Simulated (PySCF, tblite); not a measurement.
# C₆H₇F₃O₃: geometry, infrared bands and NMR shifts

Wanted: the infrared bands and NMR shifts of C₆H₇F₃O₃ (`COC(=O)CCC(=O)C(F)(F)F`), by calculation.

The runs use tblite 0.8.0 and PySCF 2.14.0, with density-fitted response routines of our own; the level of theory stands in each step. All values are computed, except where a source is named. Atoms are numbered from 0 throughout.

### Step 1. The starting structure

19 atoms, charge 0, multiplicity 1; geometry from: force field or distance geometry start.

Bonds of the start (Å): C0–O1 1.44, O1–C2 1.35, C2–O3 1.22, C2–C4 1.51, C4–C5 1.53, C5–C6 1.52, C6–O7 1.23, C6–C8 1.52, C8–F9 1.36, C8–F10 1.37, C8–F11 1.36, C0–H12 1.10, C0–H13 1.09, C0–H14 1.09, C4–H15 1.09, C4–H16 1.10, C5–H17 1.10, C5–H18 1.10.

### Step 2. Relaxing the molecule with GFN2-xTB

Job settings and geometry (Å):

```
{"job": {"kind": "relax", "xc": "GFN2-xTB", "basis": "xTB"}, "charge": 0, "multiplicity": 1}
C      3.373800     0.780200     0.519300
O      2.487100    -0.137300    -0.139200
C      1.226400    -0.129300     0.348600
O      0.807600     0.578800     1.255600
C      0.372500    -1.123800    -0.405200
C     -1.094200    -1.036700     0.009800
C     -1.735100     0.273100    -0.424100
O     -1.263000     0.936100    -1.348500
C     -3.012200     0.630400     0.315500
F     -2.852500     0.663100     1.668800
F     -4.001900    -0.284000     0.077600
F     -3.529400     1.839800    -0.039900
H      2.998200     1.809400     0.401800
H      4.355200     0.702300     0.051200
H      3.459400     0.544300     1.583900
H      0.752700    -2.123100    -0.177200
H      0.480000    -0.929700    -1.483100
H     -1.659600    -1.857200    -0.446500
H     -1.174700    -1.127100     1.106600
```

Launch:

```console
$ OMP_NUM_THREADS=1 python probes_run.py task.json out
```

This one command runs all jobs of the session in turn.

**Question.** This job is followed by: GFN2-xTB harmonic vibrations, gas phase; GIAO PBE0/pcSseg-1 NMR shielding, non-relativistic, gas phase. What will the session give for the following? strongest single infrared mode (GFN2-xTB); zero-point energy (GFN2-xTB); 13C shifts against TMS (PBE0/pcSseg-1); 1H shifts against TMS (PBE0/pcSseg-1, means over atoms taken as alike); 17O shifts against H2O (PBE0/pcSseg-1); 19F shifts against CFCl3 (PBE0/pcSseg-1, means over atoms taken as alike).

The runs gave:

| quantity | value |
| --- | --- |
| strongest single infrared mode (GFN2-xTB) | 1781 cm⁻¹, 418 km/mol |
| zero-point energy (GFN2-xTB) | 79.9 kcal/mol |
| 13C shifts against TMS (PBE0/pcSseg-1) | 198.8, 179.3, 125.8, 54.5, 34.4, 30.5 ppm |
| 1H shifts against TMS (PBE0/pcSseg-1, means over atoms taken as alike) | 3.91, 2.97, 2.73 ppm |
| 17O shifts against H2O (PBE0/pcSseg-1) | 644.7, 438.3, 187.3 ppm |
| 19F shifts against CFCl3 (PBE0/pcSseg-1, means over atoms taken as alike) | -94.3 ppm |

The optimisation took 55 steps and gained 0.218 eV; among the close pairs (by a distance rule), C6–C8 changed most, from 1.518 to 1.561 Å. The lowest mode is slightly imaginary (12i cm⁻¹), a soft motion within the noise of the Hessian, so the minimum is not strictly shown. The strongest single mode, at 1781 cm⁻¹, moves mainly C2 and O3. GFN2-xTB is a fitted tight-binding method: band positions and strengths are rough. Its intensities can rank the bands wrongly. C6 (ketone carbonyl carbon) lies farthest downfield among carbon, at 198.8 ppm; the double bond to the heteroatom, with no lone-pair donor beside it, deshields it most. H12, H13, H14 (mean) (hydrogen on a methyl carbon bonded to O) lies farthest downfield among hydrogen, at 3.91 ppm; its carbon carries O, an electronegative neighbour. At PBE0/pcSseg-1: Shielding is most anisotropic at O7 (span 1274 ppm, paramagnetic term -712 ppm).

Wall-clock with 19 atoms in the input: PBE0/pcSseg-1 NMR shielding in PySCF, 61 s, on one thread of Arm Neoverse V1. Time covers all that its run computed. The hosts were shared with other jobs.
